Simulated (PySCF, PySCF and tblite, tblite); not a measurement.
# C₄H₁₁BO₂: conformers and averaged spectra

Which conformers does C₄H₁₁BO₂ (`CCCCB(O)O`) populate, and what do their averaged NMR parameters look like?

Computed with tblite 0.8.0 (tight binding) and PySCF 2.14.0 (DFT, with response routines of our own); each step states its level. Atoms count from 0 throughout.

### Step 1. The molecule as given

18 atoms, charge 0, multiplicity 1; geometry from: UFF geometry.

Bonds of the start (Å): B4–O5 1.46, B4–O6 1.47, C0–C1 1.53, C0–H7 1.10, C0–H8 1.11, C0–H9 1.11, C1–C2 1.52, C1–H10 1.12, C1–H11 1.11, C2–C3 1.54, C2–H12 1.12, C2–H13 1.11, C3–B4 1.60, C3–H14 1.10, C3–H15 1.13, O5–H16 0.98, O6–H17 0.99.

### Step 2. GFN2-xTB relaxation, conformer 1

The job: settings as JSON, then the geometry in Å.

```
{"job": {"xc": "GFN2-xTB", "basis": "xTB", "kind": "relax"}, "charge": 0, "multiplicity": 1}
C      2.433300     0.928400     0.337700
C      1.179700     0.075700     0.553900
C      0.439800    -0.171700    -0.749800
C     -0.821800    -1.031200    -0.567200
B     -2.078000    -0.253600     0.059900
O     -3.331000    -0.972800     0.283100
O     -2.017000     1.188700     0.310900
H      3.125100     0.435100    -0.365100
H      2.141600     1.920200    -0.068400
H      2.947300     1.082800     1.308500
H      1.495600    -0.905300     0.995000
H      0.523400     0.578500     1.299200
H      0.151800     0.802800    -1.215400
H      1.115700    -0.697700    -1.458400
H     -1.136300    -1.428200    -1.545500
H     -0.588100    -1.906200     0.104900
H     -3.821800    -0.892400    -0.564400
H     -1.767900     1.253100     1.269600
```

The run is started by

```console
OMP_NUM_THREADS=1 python ens_run.py task.json out
```

One launch serves the whole session.

What it wrote:

```text
step      E/eV     max force
  0    -641.50512    2.822
  1    -641.77621    1.719
  2    -641.89736    1.024
  3    -641.92040    0.637
  4    -641.94086    0.340
  5    -641.94720    0.261
  6    -641.96505    0.321
  7    -641.97370    0.322
  8    -641.98127    0.249
  9    -641.98453    0.140
 10    -641.98710    0.193
 11    -641.99030    0.239
 12    -641.99636    0.324
 13    -642.00756    0.808
 14    -642.02436    0.738
 15    -641.98863    2.906
 16    -642.08466    2.710
 17    -642.22571    0.835
 18    -642.28282    1.463
 19    -642.38093    1.881
 20    -642.53247    1.222
 21    -642.62471    0.835
 22    -642.68230    1.220
 23    -642.69278    1.402
 24    -642.73589    0.404
 25    -642.74864    0.351
 26    -642.78548    0.624
 27    -642.80491    0.378
 28    -642.82691    0.383
 29    -642.83855    0.281
 30    -642.84542    0.224
 31    -642.85112    0.157
 32    -642.85827    0.183
 33    -642.86358    0.148
 34    -642.86690    0.135
 35    -642.86931    0.103
 36    -642.87137    0.127
 37    -642.87304    0.118
 38    -642.87419    0.090
 39    -642.87516    0.086
 40    -642.87627    0.104
 41    -642.87749    0.096
 42    -642.87844    0.078
 43    -642.87907    0.053
 44    -642.87963    0.073
 45    -642.88029    0.080
 46    -642.88097    0.066
 47    -642.88150    0.050
 48    -642.88185    0.046
 49    -642.88213    0.054
 50    -642.88239    0.058
 51    -642.88262    0.043
 52    -642.88279    0.036
 53    -642.88279    0.036
 54    -642.88286    0.029
 55    -642.88299    0.018
 56    -642.88305    0.024
 57    -642.88317    0.033
 58    -642.88326    0.032
 59    -642.88336    0.026
 60    -642.88346    0.026
 61    -642.88360    0.030
 62    -642.88372    0.027
 63    -642.88383    0.026
 64    -642.88392    0.028
 65    -642.88404    0.033
 66    -642.88417    0.041
 67    -642.88431    0.041
 68    -642.88444    0.037
 69    -642.88459    0.035
 70    -642.88477    0.038
 71    -642.88499    0.039
 72    -642.88523    0.040
 73    -642.88550    0.043
 74    -642.88583    0.043
 75    -642.88617    0.041
 76    -642.88645    0.044
 77    -642.88666    0.038
 78    -642.88686    0.035
 79    -642.88713    0.041
 80    -642.88743    0.036
 81    -642.88765    0.031
 82    -642.88778    0.028
 83    -642.88790    0.024
 84    -642.88803    0.028
 85    -642.88816    0.032
 86    -642.88830    0.028
 87    -642.88845    0.031
 88    -642.88859    0.025
 89    -642.88874    0.030
 90    -642.88886    0.030
 91    -642.88900    0.031
 92    -642.88918    0.038
 93    -642.88938    0.038
 94    -642.88955    0.031
 95    -642.88967    0.023
 96    -642.88977    0.023
 97    -642.88987    0.024
 98    -642.88997    0.027
 99    -642.89006    0.025
100    -642.89015    0.025
101    -642.89025    0.032
102    -642.89035    0.029
103    -642.89044    0.021
104    -642.89051    0.020
105    -642.89058    0.026
106    -642.89072    0.036
107    -642.89087    0.030
108    -642.89102    0.025
109    -642.89114    0.025
110    -642.89128    0.032
111    -642.89146    0.040
112    -642.89169    0.038
113    -642.89195    0.040
114    -642.89221    0.034
115    -642.89251    0.044
116    -642.89285    0.053
117    -642.89316    0.043
118    -642.89343    0.040
119    -642.89370    0.041
120    -642.89387    0.061
121    -642.89411    0.064
122    -642.89428    0.030
123    -642.89440    0.023
124    -642.89447    0.025
125    -642.89461    0.036
126    -642.89472    0.027
127    -642.89479    0.016
128    -642.89484    0.017
129    -642.89488    0.018
130    -642.89496    0.028
131    -642.89507    0.026
132    -642.89523    0.037
133    -642.89540    0.038
134    -642.89562    0.035
135    -642.89577    0.035
136    -642.89601    0.045
137    -642.89624    0.042
138    -642.89646    0.037
139    -642.89655    0.054
140    -642.89676    0.034
141    -642.89694    0.034
142    -642.89735    0.030
143    -642.89751    0.035
144    -642.89763    0.032
145    -642.89778    0.025
146    -642.89790    0.021
147    -642.89798    0.022
148    -642.89805    0.017
149    -642.89813    0.017
150    -642.89821    0.019
151    -642.89829    0.018
152    -642.89837    0.022
153    -642.89845    0.027
154    -642.89856    0.030
155    -642.89870    0.029
156    -642.89888    0.038
157    -642.89909    0.034
158    -642.89935    0.038
159    -642.89973    0.046
160    -642.90018    0.050
161    -642.90059    0.047
162    -642.90088    0.041
163    -642.90105    0.043
164    -642.90126    0.047
165    -642.90145    0.034
166    -642.90168    0.023
167    -642.90173    0.020
168    -642.90179    0.022
169    -642.90188    0.022
170    -642.90193    0.019
171    -642.90201    0.018
172    -642.90210    0.021
173    -642.90222    0.025
174    -642.90235    0.025
175    -642.90249    0.025
176    -642.90262    0.025
177    -642.90276    0.024
178    -642.90291    0.024
179    -642.90305    0.023
180    -642.90319    0.027
181    -642.90329    0.036
182    -642.90332    0.045
183    -642.90351    0.023
184    -642.90365    0.019
185    -642.90376    0.029
186    -642.90385    0.023
187    -642.90391    0.018
188    -642.90397    0.014
189    -642.90400    0.012
190    -642.90403    0.010
191    -642.90406    0.010
192    -642.90408    0.011
193    -642.90410    0.011
194    -642.90412    0.015
195    -642.90413    0.009
196    -642.90414    0.008
197    -642.90416    0.011
198    -642.90417    0.009
199    -642.90418    0.011
200    -642.90419    0.015
201    -642.90421    0.014
202    -642.90422    0.012
203    -642.90424    0.011
204    -642.90427    0.012
205    -642.90431    0.013
206    -642.90435    0.013
207    -642.90438    0.014
208    -642.90440    0.019
209    -642.90444    0.014
210    -642.90450    0.015
211    -642.90457    0.022
212    -642.90462    0.032
213    -642.90466    0.018
214    -642.90471    0.032
215    -642.90477    0.015
216    -642.90481    0.018
217    -642.90485    0.014
218    -642.90487    0.022
219    -642.90491    0.024
220    -642.90495    0.018
221    -642.90499    0.010
222    -642.90491    0.053
223    -642.90502    0.009
224    -642.90503    0.008
225    -642.90504    0.028
226    -642.90507    0.005
227    -642.90507    0.008
228    -642.90508    0.012
229    -642.90509    0.008
230    -642.90510    0.005
231    -642.90510    0.005
232    -642.90511    0.008
233    -642.90511    0.006
234    -642.90512    0.007
235    -642.90512    0.009
236    -642.90513    0.007
237    -642.90513    0.005
238    -642.90514    0.005
239    -642.90514    0.007
240    -642.90515    0.008
241    -642.90516    0.006
242    -642.90517    0.006
243    -642.90518    0.005
244    -642.90518    0.010
245    -642.90519    0.006
246    -642.90519    0.004
247    -642.90520    0.004
248    -642.90520    0.009
249    -642.90521    0.006
250    -642.90521    0.008
251    -642.90522    0.004
252    -642.90522    0.003
```

Wall time 0.95 s (1 thread of INTEL XEON PLATINUM 8581C at 2.30GHz, shared host).

The energy fell by 1.400 eV, and the atoms moved 0.83 Å (root mean square).

GFN2-xTB relaxation, conformer 2:

The job: settings as JSON, then the geometry in Å.

```
{"job": {"xc": "GFN2-xTB", "basis": "xTB", "kind": "relax"}, "charge": 0, "multiplicity": 1}
C      2.792200     0.506100     0.197100
C      1.586000    -0.104000    -0.536200
C      0.294200     0.150300     0.235800
C     -0.908500    -0.460400    -0.510000
B     -2.271300    -0.208300     0.294400
O     -2.742200     1.159000     0.507700
O     -3.051600    -1.330200     0.786200
H      2.893200     0.076000     1.218100
H      3.718000     0.299700    -0.372400
H      2.651600     1.608100     0.288000
H      1.522500     0.325600    -1.548900
H      1.752300    -1.207200    -0.619500
H      0.356100    -0.281400     1.263500
H      0.136700     1.251700     0.324000
H     -1.003200    -0.019100    -1.515300
H     -0.760400    -1.563300    -0.588800
H     -3.300800     1.366700    -0.274200
H     -3.673600    -1.563300     0.050900
```

What it wrote:

```text
step      E/eV     max force
  0    -641.41654    2.454
  1    -641.66581    1.476
  2    -641.77724    0.916
  3    -641.79648    0.562
  4    -641.81862    0.343
  5    -641.82814    0.359
  6    -641.86630    0.537
  7    -641.90024    0.645
  8    -641.95012    0.834
  9    -642.01381    0.727
 10    -642.08988    1.253
 11    -642.13003    1.480
 12    -642.17217    1.725
 13    -642.24912    1.274
 14    -642.34968    0.787
 15    -642.42820    0.742
 16    -642.50438    0.843
 17    -642.60277    0.638
 18    -642.65378    0.680
 19    -642.68750    0.560
 20    -642.71293    0.458
 21    -642.74797    0.587
 22    -642.77841    0.482
 23    -642.79522    0.310
 24    -642.80790    0.209
 25    -642.81437    0.185
 26    -642.81805    0.175
 27    -642.81984    0.131
 28    -642.82092    0.059
 29    -642.82164    0.059
 30    -642.82237    0.066
 31    -642.82317    0.085
 32    -642.82393    0.079
 33    -642.82460    0.062
 34    -642.82534    0.066
 35    -642.82640    0.077
 36    -642.82785    0.096
 37    -642.82935    0.080
 38    -642.83040    0.069
 39    -642.83114    0.070
 40    -642.83187    0.072
 41    -642.83272    0.079
 42    -642.83364    0.074
 43    -642.83459    0.076
 44    -642.83569    0.081
 45    -642.83713    0.096
 46    -642.83884    0.095
 47    -642.84028    0.079
 48    -642.84110    0.069
 49    -642.84163    0.059
 50    -642.84206    0.060
 51    -642.84246    0.038
 52    -642.84246    0.038
 53    -642.84259    0.024
 54    -642.84271    0.017
 55    -642.84274    0.016
 56    -642.84283    0.013
 57    -642.84286    0.011
 58    -642.84289    0.014
 59    -642.84290    0.012
 60    -642.84292    0.008
 61    -642.84293    0.008
 62    -642.84294    0.007
 63    -642.84295    0.010
 64    -642.84297    0.010
 65    -642.84298    0.010
 66    -642.84300    0.010
 67    -642.84302    0.010
 68    -642.84305    0.014
 69    -642.84308    0.015
 70    -642.84311    0.016
 71    -642.84314    0.014
 72    -642.84318    0.015
 73    -642.84322    0.013
 74    -642.84326    0.013
 75    -642.84329    0.015
 76    -642.84333    0.015
 77    -642.84337    0.014
 78    -642.84342    0.016
 79    -642.84348    0.017
 80    -642.84354    0.017
 81    -642.84359    0.019
 82    -642.84364    0.016
 83    -642.84368    0.012
 84    -642.84371    0.013
 85    -642.84375    0.014
 86    -642.84378    0.013
 87    -642.84380    0.012
 88    -642.84382    0.011
 89    -642.84384    0.014
 90    -642.84386    0.010
 91    -642.84387    0.008
 92    -642.84388    0.007
 93    -642.84389    0.008
 94    -642.84390    0.010
 95    -642.84391    0.010
 96    -642.84393    0.010
 97    -642.84394    0.011
 98    -642.84395    0.012
 99    -642.84397    0.011
100    -642.84399    0.011
101    -642.84400    0.010
102    -642.84402    0.012
103    -642.84403    0.012
104    -642.84404    0.008
105    -642.84406    0.010
106    -642.84407    0.013
107    -642.84409    0.015
108    -642.84411    0.013
109    -642.84415    0.016
110    -642.84419    0.013
111    -642.84422    0.012
112    -642.84425    0.012
113    -642.84427    0.010
114    -642.84430    0.012
115    -642.84432    0.012
116    -642.84435    0.012
117    -642.84438    0.018
118    -642.84441    0.008
119    -642.84443    0.009
120    -642.84445    0.010
121    -642.84446    0.012
122    -642.84448    0.010
123    -642.84450    0.010
124    -642.84452    0.010
125    -642.84454    0.009
126    -642.84456    0.008
127    -642.84457    0.009
128    -642.84458    0.009
129    -642.84460    0.010
130    -642.84461    0.009
131    -642.84463    0.009
132    -642.84465    0.011
133    -642.84467    0.010
134    -642.84469    0.018
135    -642.84472    0.012
136    -642.84476    0.014
137    -642.84480    0.014
138    -642.84486    0.019
139    -642.84496    0.035
140    -642.84509    0.047
141    -642.84525    0.047
142    -642.84546    0.049
143    -642.84559    0.045
144    -642.84503    0.164
145    -642.84576    0.023
146    -642.84582    0.021
147    -642.84587    0.059
148    -642.84596    0.015
149    -642.84600    0.013
150    -642.84606    0.012
151    -642.84608    0.011
152    -642.84612    0.013
153    -642.84616    0.014
154    -642.84621    0.016
155    -642.84624    0.014
156    -642.84627    0.017
157    -642.84631    0.016
158    -642.84636    0.019
159    -642.84643    0.021
160    -642.84648    0.035
161    -642.84657    0.018
162    -642.84663    0.020
163    -642.84671    0.024
164    -642.84680    0.024
165    -642.84688    0.025
166    -642.84691    0.047
167    -642.84698    0.025
168    -642.84704    0.018
169    -642.84711    0.011
170    -642.84720    0.015
171    -642.84723    0.015
172    -642.84725    0.016
173    -642.84728    0.009
174    -642.84730    0.014
175    -642.84732    0.007
176    -642.84733    0.010
177    -642.84733    0.007
178    -642.84734    0.007
179    -642.84735    0.006
180    -642.84735    0.006
181    -642.84736    0.005
182    -642.84736    0.004
183    -642.84737    0.003
```

Wall time 0.69 s (1 thread of INTEL XEON PLATINUM 8581C at 2.30GHz, shared host).

The energy fell by 1.431 eV, and the atoms moved 0.50 Å (root mean square).

(Continued in part 2 of 4.)

Hardware used for the timed runs behind this: one thread of Intel Xeon Platinum 8581C. The machines were shared with other jobs.
